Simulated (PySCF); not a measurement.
# C₆H₆MoN₆ (+3): ligand-field states

What do calculations give for the ligand-field states of C₆H₆MoN₆ (+3)?

Programs: PySCF 2.14.0, with routines of our own; each step states its level. All values are computed. Atoms count from 0.

## 1. The system as given

19 atoms, charge 3, states of the metal's open shell are computed; geometry from: model geometry, bond lengths from ionic radii.

## 2. Ligand-field states: state-averaged CASSCF

Job settings and geometry (Å):

```
{"job": {"kind": "lf", "basis": {"metal": "x2c-TZVPall", "ligand": "x2c-SVPall"}, "nevpt": true}, "charge": 3, "metal": "Mo", "open_shell": "d3"}
Mo     0.000000     0.000000     0.000000
N      0.000000     0.000000     2.110000
C      0.000000     0.000000     3.260000
H      0.000000     0.000000     4.340000
N      0.000000     0.000000    -2.110000
C      0.000000     0.000000    -3.260000
H      0.000000     0.000000    -4.340000
N      2.110000     0.000000     0.000000
C      3.260000     0.000000     0.000000
H      4.340000     0.000000     0.000000
N     -2.110000     0.000000     0.000000
C     -3.260000     0.000000     0.000000
H     -4.340000     0.000000     0.000000
N      0.000000     2.110000     0.000000
C      0.000000     3.260000     0.000000
H      0.000000     4.340000     0.000000
N     -0.000000    -2.110000     0.000000
C     -0.000000    -3.260000     0.000000
H     -0.000000    -4.340000     0.000000
```

With the program's defaults for keys left out, this is: state-averaged CASSCF of the metal d shell, SC-NEVPT2 on the averaged canonical orbitals, state-interaction spin-orbit coupling.

Run with:

```bash
$ OMP_NUM_THREADS=1 python lf_run.py task.json out
```

This one command runs all jobs of the session in turn.

Output:

```text
basis functions 261, electrons 123, active (3e, 5o)
stage 1: DIIS on the effective Fock matrix, level shift 0.30
cycle   1  E = -4600.0589587255  dE = -4.600e+03  max|g| = 1.468e+00
cycle   2  E = -4601.0068454602  dE = -9.479e-01  max|g| = 6.643e-01
cycle   3  E = -4601.0388499244  dE = -3.200e-02  max|g| = 9.619e-01
cycle   4  E = -4602.1030723173  dE = -1.064e+00  max|g| = 3.910e-01
cycle   5  E = -4602.2747692601  dE = -1.717e-01  max|g| = 5.488e-02
cycle   6  E = -4602.2935375594  dE = -1.877e-02  max|g| = 2.841e-02
cycle   7  E = -4602.2976218551  dE = -4.084e-03  max|g| = 2.230e-02
cycle   8  E = -4602.2991656267  dE = -1.544e-03  max|g| = 1.057e-02
cycle   9  E = -4602.2994368579  dE = -2.712e-04  max|g| = 7.485e-03
cycle  10  E = -4602.2995168771  dE = -8.002e-05  max|g| = 3.356e-03
[... 3 cycles left out ...]
cycle  14  E = -4602.2995412235  dE = -3.998e-07  max|g| = 3.774e-04
cycle  15  E = -4602.2995413651  dE = -1.416e-07  max|g| = 2.404e-04
cycle  16  E = -4602.2995414179  dE = -5.280e-08  max|g| = 1.448e-04
cycle  17  E = -4602.2995414378  dE = -1.989e-08  max|g| = 1.111e-04
cycle  18  E = -4602.2995414468  dE = -8.977e-09  max|g| = 6.497e-05
cycle  19  E = -4602.2995414505  dE = -3.660e-09  max|g| = 4.419e-05
cycle  20  E = -4602.2995414519  dE = -1.462e-09  max|g| = 2.631e-05
cycle  21  E = -4602.2995414525  dE = -5.393e-10  max|g| = 1.704e-05
cycle  22  E = -4602.2995414527  dE = -2.228e-10  max|g| = 1.168e-05
cycle  23  E = -4602.2995414528  dE = -9.823e-11  max|g| = 7.438e-06
converged average energy = -4602.2995414528

 mult deg   label        CASSCF/cm-1   NEVPT2/cm-1
   4   1   4A2g                0.0           0.0
   2   2   2Eg             13064.7       11401.6
   2   3   2T1g            13497.8       11720.0
   2   3   2T2g            20957.7       18244.2
   4   3   4T2g            32935.3       36419.2
   4   3   4T1g            40410.3       42122.9
   2   1   2A1g            43185.6       45366.9
   2   3   2T2g            45366.0       46948.0
   2   3   2T1g            45718.7       47239.0
   2   2   2Eg             47168.5       48437.3
   2   3   2T1g            50749.4       51013.4
   2   3   2T2g            54673.3       53457.3
   2   1   2A2g            56605.7       55246.3
   2   2   2Eg             66099.3       62896.3
   4   3   4T1g            68240.9       74033.4
   2   3   2T1g            78071.8       82623.1
   2   3   2T2g            79941.8       83667.9
   2   3   2T1g            84492.8       86960.2
   2   3   2T2g            98473.0       97011.1
   2   2   2Eg            115946.0      121241.7

spin-orbit levels / cm-1
      0.00  x4  4A2g 1.00
  11376.19  x4  2Eg 0.98
  11647.29  x4  2T1g 0.98
  11810.34  x2  2T1g 1.00
  18277.27  x4  2T2g 0.98
  18465.15  x2  2T2g 1.00
  36190.13  x2  4T2g 1.00
  36343.62  x4  4T2g 0.99
  36585.94  x4  4T2g 0.99
  36627.67  x2  4T2g 1.00
  42016.47  x2  4T1g 0.98
  42154.11  x4  4T1g 0.99
  42238.31  x2  4T1g 0.99
  42263.58  x4  4T1g 0.99
  45468.11  x2  2A1g 0.97
  46897.33  x2  2T2g 0.99
  46951.20  x4  2T2g 0.95 2Eg 0.04
  46986.54  x2  2T1g 0.98
  47457.54  x4  2T1g 0.99
  48573.02  x4  2Eg 0.96 2T2g 0.04
```

Wall time 100 s (1 thread of Arm Neoverse N1, shared host); peak memory 0.86 GiB.

Warnings kept with the result: strongly covalent, metal-shell active space is small for this complex.

Key values:

```
             quantity     value
spin-orbit constant ζ  700 cm⁻¹
```

Powder susceptibility:

```
T (K)  χT (cm³ K/mol)  μ(eff)
    2           1.806    3.80
    5           1.806    3.80
   10           1.806    3.80
   20           1.806    3.80
   30           1.806    3.80
   50           1.807    3.80
   75           1.808    3.80
  100           1.808    3.80
  150           1.810    3.80
  200           1.811    3.81
  250           1.812    3.81
  300           1.814    3.81
```

Orbitals, density, ELF and potential are computed afterwards from the orbital file.

The spin density lies nearest to Mo0 76 %.

## 3. Ligand-field states: state-averaged CASSCF (bond length × 0.92)

Job settings and geometry (Å):

```
{"job": {"kind": "lf", "basis": {"metal": "x2c-TZVPall", "ligand": "x2c-SVPall"}, "nevpt": true, "reuse": true}, "charge": 3, "metal": "Mo", "open_shell": "d3"}
Mo     0.000000     0.000000     0.000000
N      0.000000     0.000000     1.941200
C      0.000000     0.000000     3.091200
H      0.000000     0.000000     4.171200
N      0.000000     0.000000    -1.941200
C      0.000000     0.000000    -3.091200
H      0.000000     0.000000    -4.171200
N      1.941200     0.000000     0.000000
C      3.091200     0.000000     0.000000
H      4.171200     0.000000     0.000000
N     -1.941200     0.000000     0.000000
C     -3.091200     0.000000     0.000000
H     -4.171200     0.000000     0.000000
N      0.000000     1.941200     0.000000
C      0.000000     3.091200     0.000000
H      0.000000     4.171200     0.000000
N     -0.000000    -1.941200     0.000000
C     -0.000000    -3.091200     0.000000
H     -0.000000    -4.171200     0.000000
```

Method: state-averaged CASSCF of the metal d shell, SC-NEVPT2 on the averaged canonical orbitals, state-interaction spin-orbit coupling.

Output:

```text
basis functions 261, electrons 123, active (3e, 5o)
start from the orbitals of the previous structure
stage 1: DIIS on the effective Fock matrix, level shift 0.30
cycle   1  E = -4587.9188435432  dE = -4.588e+03  max|g| = 1.579e+01
cycle   2  E = -4598.1590939454  dE = -1.024e+01  max|g| = 1.467e+00
cycle   3  E = -4600.6647800766  dE = -2.506e+00  max|g| = 9.795e-01
cycle   4  E = -4601.8989754923  dE = -1.234e+00  max|g| = 2.158e-01
cycle   5  E = -4602.0778412351  dE = -1.789e-01  max|g| = 4.139e-02
cycle   6  E = -4602.0866351630  dE = -8.794e-03  max|g| = 1.488e-02
cycle   7  E = -4602.0890610283  dE = -2.426e-03  max|g| = 9.407e-03
cycle   8  E = -4602.0900032171  dE = -9.422e-04  max|g| = 5.166e-03
cycle   9  E = -4602.0903385302  dE = -3.353e-04  max|g| = 2.544e-03
cycle  10  E = -4602.0904006771  dE = -6.215e-05  max|g| = 1.172e-03
cycle  11  E = -4602.0904121972  dE = -1.152e-05  max|g| = 5.924e-04
cycle  12  E = -4602.0904146372  dE = -2.440e-06  max|g| = 3.162e-04
cycle  13  E = -4602.0904151255  dE = -4.884e-07  max|g| = 1.722e-04
cycle  14  E = -4602.0904152283  dE = -1.028e-07  max|g| = 1.059e-04
cycle  15  E = -4602.0904152533  dE = -2.499e-08  max|g| = 5.352e-05
cycle  16  E = -4602.0904152591  dE = -5.744e-09  max|g| = 3.224e-05
cycle  17  E = -4602.0904152605  dE = -1.438e-09  max|g| = 1.687e-05
cycle  18  E = -4602.0904152608  dE = -3.447e-10  max|g| = 8.921e-06
converged average energy = -4602.0904152608

 mult deg   label        CASSCF/cm-1   NEVPT2/cm-1
   4   1   4A2g                0.0           0.0
   2   2   2Eg             11191.1        9589.4
   2   3   2T1g            11698.2        9958.3
   2   3   2T2g            18603.7       15580.5
   4   3   4T2g            50679.8       55867.3
   4   3   4T1g            57650.6       60799.4
   2   1   2A1g            59328.9       63313.9
   2   3   2T2g            61291.1       64571.9
   2   3   2T1g            61489.0       64707.3
   2   2   2Eg             62804.3       65840.3
   2   3   2T1g            66230.4       68011.0
   2   3   2T2g            69052.0       69681.3
   2   1   2A2g            71524.6       71721.1
   2   2   2Eg             79594.8       77547.2
   4   3   4T1g           103463.0      112120.5
   2   3   2T1g           112124.0      119201.9
   2   3   2T2g           114513.5      120702.0
   2   3   2T1g           118139.0      123167.1
   2   3   2T2g           131240.8      131573.0
   2   2   2Eg            168779.4      176392.5

spin-orbit levels / cm-1
      0.00  x4  4A2g 1.00
   9578.63  x4  2Eg 0.99
   9910.33  x4  2T1g 0.99
  10018.03  x2  2T1g 1.00
  15645.51  x4  2T2g 0.98
  15717.86  x2  2T2g 1.00
  55655.99  x2  4T2g 1.00
  55787.50  x4  4T2g 0.99
  56002.89  x4  4T2g 0.99
  56039.21  x2  4T2g 1.00
  60626.92  x2  4T1g 0.98
  60774.54  x4  4T1g 0.99
  60929.23  x2  4T1g 1.00
  60949.00  x4  4T1g 0.99
  63387.41  x2  2A1g 0.97
  64514.57  x2  2T1g 0.98
  64523.82  x2  2T2g 0.99
  64558.75  x4  2T2g 0.94 2Eg 0.04
  64882.41  x4  2T1g 0.99
  65956.28  x4  2Eg 0.96 2T2g 0.04
```

It took 72 s on 1 thread of Arm Neoverse N1, shared host; peak memory 0.8 GiB.

Warnings kept with the result: strongly covalent, metal-shell active space is small for this complex.

Key values:

```csv
quantity,value
spin-orbit constant ζ,654 cm⁻¹
```

Powder susceptibility:

```csv
T (K),χT (cm³ K/mol),μ(eff)
2,1.840,3.84
20,1.841,3.84
100,1.841,3.84
300,1.844,3.84
```

## 4. Ligand-field states: state-averaged CASSCF (bond length × 0.95)

Job settings and geometry (Å):

```
{"job": {"kind": "lf", "basis": {"metal": "x2c-TZVPall", "ligand": "x2c-SVPall"}, "nevpt": true, "reuse": true}, "charge": 3, "metal": "Mo", "open_shell": "d3"}
Mo     0.000000     0.000000     0.000000
N      0.000000     0.000000     2.004500
C      0.000000     0.000000     3.154500
H      0.000000     0.000000     4.234500
N      0.000000     0.000000    -2.004500
C      0.000000     0.000000    -3.154500
H      0.000000     0.000000    -4.234500
N      2.004500     0.000000     0.000000
C      3.154500     0.000000     0.000000
H      4.234500     0.000000     0.000000
N     -2.004500     0.000000     0.000000
C     -3.154500     0.000000     0.000000
H     -4.234500     0.000000     0.000000
N      0.000000     2.004500     0.000000
C      0.000000     3.154500     0.000000
H      0.000000     4.234500     0.000000
N     -0.000000    -2.004500     0.000000
C     -0.000000    -3.154500     0.000000
H     -0.000000    -4.234500     0.000000
```

Method: state-averaged CASSCF of the metal d shell, SC-NEVPT2 on the averaged canonical orbitals, state-interaction spin-orbit coupling.

Output:

```text
basis functions 261, electrons 123, active (3e, 5o)
start from the orbitals of the previous structure
stage 1: DIIS on the effective Fock matrix, level shift 0.30
cycle   1  E = -4598.0046562066  dE = -4.598e+03  max|g| = 1.101e+01
cycle   2  E = -4602.0675720353  dE = -4.063e+00  max|g| = 8.320e-01
cycle   3  E = -4602.1820012232  dE = -1.144e-01  max|g| = 1.173e-01
cycle   4  E = -4602.1889535746  dE = -6.952e-03  max|g| = 3.603e-02
cycle   5  E = -4602.1916781078  dE = -2.725e-03  max|g| = 1.265e-02
cycle   6  E = -4602.1920202238  dE = -3.421e-04  max|g| = 1.956e-03
cycle   7  E = -4602.1920502635  dE = -3.004e-05  max|g| = 1.010e-03
cycle   8  E = -4602.1920578557  dE = -7.592e-06  max|g| = 8.145e-04
cycle   9  E = -4602.1920602991  dE = -2.443e-06  max|g| = 3.961e-04
cycle  10  E = -4602.1920608046  dE = -5.055e-07  max|g| = 2.667e-04
cycle  11  E = -4602.1920609368  dE = -1.322e-07  max|g| = 1.543e-04
cycle  12  E = -4602.1920609675  dE = -3.067e-08  max|g| = 7.527e-05
cycle  13  E = -4602.1920609745  dE = -6.969e-09  max|g| = 3.974e-05
cycle  14  E = -4602.1920609762  dE = -1.699e-09  max|g| = 2.610e-05
cycle  15  E = -4602.1920609767  dE = -5.384e-10  max|g| = 1.464e-05
cycle  16  E = -4602.1920609769  dE = -1.683e-10  max|g| = 7.608e-06
converged average energy = -4602.1920609769

 mult deg   label        CASSCF/cm-1   NEVPT2/cm-1
   4   1   4A2g                0.0           0.0
   2   2   2Eg             12035.8       10387.4
   2   3   2T1g            12468.7       10704.4
   2   3   2T2g            19715.9       16769.7
   4   3   4T2g            43167.4       47653.7
   4   3   4T1g            50396.0       52920.5
   2   1   2A1g            52489.1       55731.9
   2   3   2T2g            54587.2       57149.1
   2   3   2T1g            54835.0       57340.4
   2   2   2Eg             56185.4       58485.5
   2   3   2T1g            59726.5       60854.7
   2   3   2T2g            62959.3       62806.7
   2   1   2A2g            65205.2       64744.0
   2   2   2Eg             73960.8       71340.4
   4   3   4T1g            88468.9       96042.6
   2   3   2T1g            97682.6      103788.7
   2   3   2T2g            99854.7      105104.3
   2   3   2T1g           103842.0      107896.1
   2   3   2T2g           117322.9      116969.2
   2   2   2Eg            146243.9      153297.9

spin-orbit levels / cm-1
      0.00  x4  4A2g 1.00
  10372.92  x4  2Eg 0.99
  10648.13  x4  2T1g 0.99
  10775.24  x2  2T1g 1.00
  16824.61  x4  2T2g 0.98
  16938.32  x2  2T2g 1.00
  47433.32  x2  4T2g 1.00
  47573.42  x4  4T2g 0.99
  47800.82  x4  4T2g 0.99
  47839.45  x2  4T2g 1.00
  52764.94  x2  4T1g 0.98
  52911.96  x4  4T1g 0.99
  53048.58  x2  4T1g 1.00
  53070.47  x4  4T1g 0.99
  55814.89  x2  2A1g 0.97
  57100.54  x2  2T2g 0.99
  57122.49  x2  2T1g 0.98
  57140.05  x4  2T2g 0.94 2Eg 0.04
  57532.84  x4  2T1g 0.99
  58610.04  x4  2Eg 0.96 2T2g 0.04
```

Run time: 68 s. Hardware: 1 thread of Arm Neoverse N1, shared host; peak memory 0.79 GiB.

Warnings kept with the result: strongly covalent, metal-shell active space is small for this complex.

Key values:

```
             quantity     value
spin-orbit constant ζ  675 cm⁻¹
```

Powder susceptibility:

```csv
T (K),χT (cm³ K/mol),μ(eff)
2,1.829,3.83
20,1.830,3.83
100,1.831,3.83
300,1.834,3.83
```

## 5. Ligand-field states: state-averaged CASSCF (bond length × 0.98)

Job settings and geometry (Å):

```
{"job": {"kind": "lf", "basis": {"metal": "x2c-TZVPall", "ligand": "x2c-SVPall"}, "nevpt": true, "reuse": true}, "charge": 3, "metal": "Mo", "open_shell": "d3"}
Mo     0.000000     0.000000     0.000000
N      0.000000     0.000000     2.067800
C      0.000000     0.000000     3.217800
H      0.000000     0.000000     4.297800
N      0.000000     0.000000    -2.067800
C      0.000000     0.000000    -3.217800
H      0.000000     0.000000    -4.297800
N      2.067800     0.000000     0.000000
C      3.217800     0.000000     0.000000
H      4.297800     0.000000     0.000000
N     -2.067800     0.000000     0.000000
C     -3.217800     0.000000     0.000000
H     -4.297800     0.000000     0.000000
N      0.000000     2.067800     0.000000
C      0.000000     3.217800     0.000000
H      0.000000     4.297800     0.000000
N     -0.000000    -2.067800     0.000000
C     -0.000000    -3.217800     0.000000
H     -0.000000    -4.297800     0.000000
```

Level: state-averaged CASSCF of the metal d shell, SC-NEVPT2 on the averaged canonical orbitals, state-interaction spin-orbit coupling.

Output:

```text
basis functions 261, electrons 123, active (3e, 5o)
start from the orbitals of the previous structure
stage 1: DIIS on the effective Fock matrix, level shift 0.30
cycle   1  E = -4599.2952884910  dE = -4.599e+03  max|g| = 8.403e+00
cycle   2  E = -4602.1752913973  dE = -2.880e+00  max|g| = 6.890e-01
cycle   3  E = -4602.2580400600  dE = -8.275e-02  max|g| = 8.714e-02
cycle   4  E = -4602.2628367429  dE = -4.797e-03  max|g| = 3.054e-02
cycle   5  E = -4602.2642496220  dE = -1.413e-03  max|g| = 9.193e-03
cycle   6  E = -4602.2644162157  dE = -1.666e-04  max|g| = 1.879e-03
cycle   7  E = -4602.2644347821  dE = -1.857e-05  max|g| = 8.999e-04
cycle   8  E = -4602.2644391037  dE = -4.322e-06  max|g| = 6.518e-04
cycle   9  E = -4602.2644403540  dE = -1.250e-06  max|g| = 2.598e-04
cycle  10  E = -4602.2644406214  dE = -2.675e-07  max|g| = 1.413e-04
cycle  11  E = -4602.2644406820  dE = -6.051e-08  max|g| = 9.685e-05
cycle  12  E = -4602.2644406961  dE = -1.418e-08  max|g| = 5.423e-05
cycle  13  E = -4602.2644406997  dE = -3.526e-09  max|g| = 3.109e-05
cycle  14  E = -4602.2644407005  dE = -8.677e-10  max|g| = 1.743e-05
cycle  15  E = -4602.2644407008  dE = -2.938e-10  max|g| = 1.065e-05
cycle  16  E = -4602.2644407009  dE = -9.913e-11  max|g| = 6.670e-06
converged average energy = -4602.2644407009

 mult deg   label        CASSCF/cm-1   NEVPT2/cm-1
   4   1   4A2g                0.0           0.0
   2   2   2Eg             12705.3       11039.7
   2   3   2T1g            13125.4       11348.2
   2   3   2T2g            20550.7       17732.9
   4   3   4T2g            36711.1       40559.9
   4   3   4T1g            44114.1       46109.0
   2   1   2A1g            46619.7       49188.4
   2   3   2T2g            48782.7       50715.1
   2   3   2T1g            49091.6       50966.7
   2   2   2Eg             50499.0       52141.3
   2   3   2T1g            54082.4       54649.4
   2   3   2T2g            57729.0       56893.2
   2   1   2A2g            59780.6       58741.9
   2   2   2Eg             69042.4       66007.7
   4   3   4T1g            75673.0       82147.1
   2   3   2T1g            85299.1       90434.5
   2   3   2T2g            87276.2       91579.5
   2   3   2T1g            91608.9       94679.1
   2   3   2T2g           105402.7      104379.7
   2   2   2Eg            127051.2      133082.5

spin-orbit levels / cm-1
      0.00  x4  4A2g 1.00
  11019.42  x4  2Eg 0.99
  11282.54  x4  2T1g 0.98
  11430.63  x2  2T1g 1.00
  17775.39  x4  2T2g 0.98
  17933.34  x2  2T2g 1.00
  40333.38  x2  4T2g 1.00
  40481.52  x4  4T2g 0.99
  40718.66  x4  4T2g 0.99
  40759.29  x2  4T2g 1.00
  45979.37  x2  4T1g 0.98
  46122.08  x4  4T1g 0.99
  46230.91  x2  4T1g 0.99
  46254.88  x4  4T1g 0.99
  49281.87  x2  2A1g 0.97
  50665.40  x2  2T2g 0.99
  50712.81  x4  2T2g 0.95 2Eg 0.04
  50727.14  x2  2T1g 0.98
  51175.26  x4  2T1g 0.99
  52272.78  x4  2Eg 0.96 2T2g 0.04
```

Run time: 69 s. Hardware: 1 thread of Arm Neoverse N1, shared host; peak memory 0.79 GiB.

Warnings kept with the result: strongly covalent, metal-shell active space is small for this complex.

From this job:

```
             quantity     value
spin-orbit constant ζ  692 cm⁻¹
```

Powder susceptibility:

```
T (K)  χT (cm³ K/mol)  μ(eff)
    2           1.816    3.81
   20           1.816    3.81
  100           1.818    3.81
  300           1.823    3.82
```

(Part 1 of 2 ends here.)
